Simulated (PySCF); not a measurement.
# [(H2O)FCo(mu-O)2Cr(H2O)F]: magnetic exchange, part 2 of 2

PySCF 2.14.0. Atoms count from 0.

## 5. Magnetic exchange: PBE0/x2c-SVPall, X2C

The job: settings as JSON, then the geometry in Å.

```
{"job": {"kind": "bs", "xc": "PBE0", "basis": "x2c-SVPall", "grid": 1, "x2c": true}, "charge": 0, "high_spin_multiplicity": 6, "spin_sites": [[[0], 3], [[1], 2]]}
Co    -1.306600     0.000000    -0.023500
Cr     1.331400     0.000000    -0.023500
O      0.127300     1.176400    -0.023500
O      0.127300    -1.176400    -0.023500
O     -2.392800     0.000000     1.595900
H     -2.315800     0.589500     2.360100
H     -3.129000    -0.589500     1.814600
F     -2.359300    -0.000000    -1.593200
O      2.322900    -0.000000    -1.501800
H      3.059100     0.589500    -1.720500
H      2.245900    -0.589500    -2.265900
F      2.289500     0.000000     1.404900
```

Method: PBE0/x2c-SVPall high-spin and broken-symmetry single points, scalar X2C, gas phase.

Output:

```text
high-spin state, multiplicity 6
final grid: 56224 points
cycle   1  E = -2922.0064485509  dE =  2.307e+01  |g| = 4.825e+00  |ddm| = 4.754e+00
cycle   2  E = -2723.9289815717  dE =  1.981e+02  |g| = 1.249e+01  |ddm| = 5.369e+01
cycle   3  E = -2921.3630709998  dE = -1.974e+02  |g| = 6.283e+00  |ddm| = 4.127e+01
cycle   4  E = -2933.9998193125  dE = -1.264e+01  |g| = 4.645e+00  |ddm| = 1.550e+01
cycle   5  E = -2939.8278284509  dE = -5.828e+00  |g| = 3.517e+00  |ddm| = 4.750e+00
cycle   6  E = -2941.6778738033  dE = -1.850e+00  |g| = 2.933e+00  |ddm| = 3.206e+00
cycle   7  E = -2942.0350711561  dE = -3.572e-01  |g| = 2.908e+00  |ddm| = 2.751e+00
cycle   8  E = -2944.5541806942  dE = -2.519e+00  |g| = 1.792e+00  |ddm| = 1.351e+00
cycle   9  E = -2945.3445769392  dE = -7.904e-01  |g| = 1.098e+00  |ddm| = 8.366e-01
cycle  10  E = -2928.0955076905  dE =  1.725e+01  |g| = 5.358e+00  |ddm| = 3.923e+00
[... 15 cycles left out ...]
cycle  26  E = -2945.8660707841  dE = -7.679e-06  |g| = 4.007e-03  |ddm| = 1.320e-03
cycle  27  E = -2945.8659756962  dE =  9.509e-05  |g| = 4.016e-03  |ddm| = 1.681e-02
cycle  28  E = -2945.8656272398  dE =  3.485e-04  |g| = 3.771e-03  |ddm| = 6.637e-02
cycle  29  E = -2945.8655344840  dE =  9.276e-05  |g| = 3.611e-03  |ddm| = 2.101e-02
cycle  30  E = -2945.8655314764  dE =  3.008e-06  |g| = 3.447e-03  |ddm| = 1.369e-02
cycle  31  E = -2945.8653712016  dE =  1.603e-04  |g| = 3.069e-03  |ddm| = 7.228e-02
cycle  32  E = -2945.8653257443  dE =  4.546e-05  |g| = 3.490e-03  |ddm| = 2.318e-02
cycle  33  E = -2945.8653916189  dE = -6.587e-05  |g| = 3.143e-03  |ddm| = 3.897e-02
cycle  34  E = -2945.8654489879  dE = -5.737e-05  |g| = 3.122e-03  |ddm| = 3.294e-02
cycle  35  E = -2945.8655007288  dE = -5.174e-05  |g| = 2.587e-03  |ddm| = 2.999e-02
SCF not converged, last energy = -2945.8655007288
restart with level shift 0.3
final grid: 56224 points
cycle   1  E = -2922.8571063366  dE =  2.222e+01  |g| = 4.834e+00  |ddm| = 4.251e+00
cycle   2  E = -2763.5971542601  dE =  1.593e+02  |g| = 1.285e+01  |ddm| = 4.440e+01
cycle   3  E = -2916.0908531815  dE = -1.525e+02  |g| = 7.006e+00  |ddm| = 2.840e+01
cycle   4  E = -2929.9606998123  dE = -1.387e+01  |g| = 4.995e+00  |ddm| = 1.359e+01
cycle   5  E = -2938.7963909293  dE = -8.836e+00  |g| = 3.831e+00  |ddm| = 5.682e+00
cycle   6  E = -2940.7207165851  dE = -1.924e+00  |g| = 3.207e+00  |ddm| = 2.085e+00
cycle   7  E = -2941.5602695452  dE = -8.396e-01  |g| = 2.988e+00  |ddm| = 1.036e+00
cycle   8  E = -2942.2515756753  dE = -6.913e-01  |g| = 2.755e+00  |ddm| = 7.015e-01
cycle   9  E = -2943.0051869958  dE = -7.536e-01  |g| = 2.453e+00  |ddm| = 4.800e-01
cycle  10  E = -2908.7661732862  dE =  3.424e+01  |g| = 6.201e+00  |ddm| = 5.933e+00
...
cycle  60  E = -2945.8767174843  dE = -7.479e-07  |g| = 4.823e-04  |ddm| = 3.550e-03
cycle  61  E = -2945.8767179493  dE = -4.649e-07  |g| = 3.844e-04  |ddm| = 2.588e-03
cycle  62  E = -2945.8767181595  dE = -2.102e-07  |g| = 1.997e-04  |ddm| = 8.654e-04
cycle  63  E = -2945.8767184229  dE = -2.634e-07  |g| = 3.457e-04  |ddm| = 2.528e-03
cycle  64  E = -2945.8767186016  dE = -1.787e-07  |g| = 3.352e-04  |ddm| = 2.274e-03
cycle  65  E = -2945.8767187282  dE = -1.266e-07  |g| = 1.427e-04  |ddm| = 7.534e-04
cycle  66  E = -2945.8767187964  dE = -6.814e-08  |g| = 1.466e-04  |ddm| = 7.159e-04
cycle  67  E = -2945.8767188157  dE = -1.934e-08  |g| = 8.010e-05  |ddm| = 2.022e-04
cycle  68  E = -2945.8767188622  dE = -4.647e-08  |g| = 1.220e-04  |ddm| = 8.558e-04
cycle  69  E = -2945.8767188747  dE = -1.254e-08  |g| = 7.059e-05  |ddm| = 2.473e-04
cycle  70  E = -2945.8767188879  dE = -1.324e-08  |g| = 6.248e-05  |ddm| = 3.984e-04
SCF not converged, last energy = -2945.8767188879

broken-symmetry state, M_S = 0.5, start: spins of the second site flipped
final grid: 56224 points
cycle   1  E = -2945.8737589308  dE = -7.284e-03  |g| = 1.543e-02  |ddm| = 1.643e-01
cycle   2  E = -2945.8743100234  dE = -5.511e-04  |g| = 1.240e-02  |ddm| = 4.980e-02
cycle   3  E = -2945.8743566356  dE = -4.661e-05  |g| = 1.891e-02  |ddm| = 2.513e-02
cycle   4  E = -2945.8745489914  dE = -1.924e-04  |g| = 1.086e-02  |ddm| = 2.505e-02
cycle   5  E = -2945.8746390612  dE = -9.007e-05  |g| = 4.504e-03  |ddm| = 1.585e-02
cycle   6  E = -2945.8747068422  dE = -6.778e-05  |g| = 3.939e-03  |ddm| = 2.051e-02
cycle   7  E = -2945.8747535810  dE = -4.674e-05  |g| = 2.843e-03  |ddm| = 1.728e-02
cycle   8  E = -2945.8747840711  dE = -3.049e-05  |g| = 1.996e-03  |ddm| = 1.285e-02
cycle   9  E = -2945.8748235881  dE = -3.952e-05  |g| = 1.771e-03  |ddm| = 1.923e-02
cycle  10  E = -2945.8748402121  dE = -1.662e-05  |g| = 1.555e-03  |ddm| = 8.558e-03
[... 7 cycles left out ...]
cycle  18  E = -2945.8750543396  dE = -1.074e-05  |g| = 5.734e-04  |ddm| = 1.942e-02
cycle  19  E = -2945.8750576600  dE = -3.320e-06  |g| = 5.047e-04  |ddm| = 8.701e-03
cycle  20  E = -2945.8750608881  dE = -3.228e-06  |g| = 3.365e-04  |ddm| = 1.077e-02
cycle  21  E = -2945.8750617805  dE = -8.924e-07  |g| = 2.848e-04  |ddm| = 3.695e-03
cycle  22  E = -2945.8750622256  dE = -4.451e-07  |g| = 2.511e-04  |ddm| = 1.796e-03
cycle  23  E = -2945.8750627184  dE = -4.928e-07  |g| = 2.076e-04  |ddm| = 2.481e-03
cycle  24  E = -2945.8750629643  dE = -2.459e-07  |g| = 1.808e-04  |ddm| = 1.788e-03
cycle  25  E = -2945.8750632876  dE = -3.233e-07  |g| = 1.448e-04  |ddm| = 2.135e-03
cycle  26  E = -2945.8750634801  dE = -1.925e-07  |g| = 1.176e-04  |ddm| = 1.620e-03
cycle  27  E = -2945.8750634845  dE = -4.404e-09  |g| = 9.650e-05  |ddm| = 3.435e-04
converged SCF energy = -2945.8750634845

<S^2> high spin = 8.7734, broken symmetry = 2.7708
E(HS) - E(BS) = -363.32 cm-1
J_noodleman = 60.55 cm-1
J_unprojected = 45.41 cm-1
J_yamaguchi = 60.53 cm-1
```

Wall time 4.4 min (1 thread of Arm Neoverse N1, shared host).

Diagnosis: the SCF of the high-spin state did not converge, so J is no result here.

## 6. Spin gaps side by side

J for H = −2J S1·S2; the gap is low spin less high spin (projected; unprojected where the broken-symmetry state collapsed; or NEVPT2):

| step | level | geometry | J (cm⁻¹) | gap (kcal/mol) | time |
| --- | --- | --- | --- | --- | --- |
| 2 | PBE0/def2-SVP H:def2-SV(P) | one | 56 | 1.3 | 3.5 min |
| 3 | CASSCF and SC-NEVPT2/def2-SVP H:def2-SV(P) (5,5) | one | 28 | 0.6 | 31 s |
| 4 | wB97X/def2-SVP H:def2-SV(P) | one | 52 | 1.2 | 3.4 min |

CASSCF times leave out a start SCF that an earlier step had already made.

## 7. Results

What follows sums up all 2 parts.

| quantity | value |
| --- | --- |
| J (Yamaguchi) (step 2, PBE0/def2-SVP H:def2-SV(P)) | 56 cm⁻¹ |
| low less high spin, projected (step 2, PBE0/def2-SVP H:def2-SV(P)) | 1.3 kcal/mol |
| J | 28 (CASSCF and SC-NEVPT2/def2-SVP H:def2-SV(P) (5,5)) to 56 cm⁻¹ (PBE0/def2-SVP H:def2-SV(P)) |
| runs | 1 failed, 0 ended on unsound input |

In words: The levels with a meaningful J put the high-spin state lower (ferromagnetic coupling), from 28 to 56 cm⁻¹.
